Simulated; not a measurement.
Working through energies of removing a hydrogen of ClGeH3S3, SMILES [SH][Ge]([SH])([SH])[Cl]

Program: an electronic-structure code through its Python package.

The cells in order, each with its output:

In [1]:
```python
from dataclasses import dataclass

import dft as az
from ase import Atoms
```

In [2]:
```python
@dataclass(frozen=True)
class Options:
    basis: str = "def2-TZVP"
    xc: str = "r2scan"
```

In [3]:
```python
opts = Options()
```

In [4]:
```python
def single_point(molecule, charge=0, unpaired=0):
    calc = (
        molecule.calculation()
        .basis(gaussian=opts.basis)
        .functional(opts.xc)
    )
    if charge:
        calc = calc.charge(charge)
    if unpaired:
        calc = calc.spin("collinear", total=unpaired)
    report = calc.run().report
    if report["published_state_doubts"]:
        print("  doubts:", report["published_state_doubts"])
    return report["free_energy_ev"]
```

In [5]:
```python
def without(molecule, index):
    rest = az.Crystal.molecule()
    for i, site in enumerate(molecule.cartesian_sites):
        if i != index:
            rest = rest.atom(site.symbol, site.position_ang)
    return rest
```

In [6]:
```python
atoms = Atoms(["S", "Ge", "S", "S", "Cl", "H", "H", "H"], positions=[
    [-1.2651, 1.3479, 1.1587],
    [0.1382, 0.2806, -0.1118],
    [1.8716, -0.2776, 1.1031],
    [-0.7453, -1.5418, -0.912],
    [0.7805, 1.531, -1.7743],
    [-2.2094, 1.551, 0.0696],
    [2.5468, -0.9197, 0.0309],
    [-1.0251, -2.0286, 0.38],
])
clgeh3s3 = az.Crystal.molecule_from_ase(atoms)
```

In [7]:
```python
whole = single_point(clgeh3s3, 0)
hydrogen = single_point(az.Crystal.molecule().atom("H", (0, 0, 0)), 0, 1)
print(f"E(molecule) = {whole:.5f} eV, E(H) = {hydrogen:.5f} eV")
for index in [7]:
    radical = single_point(without(clgeh3s3, index), 0, 1)
    print(f"H{index}: homolysis {(radical + hydrogen - whole):.3f} eV")
```
```text
E(molecule) = -101597.56759 eV, E(H) = -13.60370 eV
H7: homolysis 3.875 eV
```

What to keep in mind:
- Total energies depend on the basis set; only differences at equal settings carry meaning.
- The geometry is a force-field or estimated start, not a minimum of this method, and the basis set is short of its limit. All parts are taken at fixed geometry, without zero-point energy.
- Finished in 3.5 min on 1 thread of Arm Neoverse V2 (shared host), peak memory 0.83 GiB.

(Lines on the test bed's own set-up are left out of the output.)
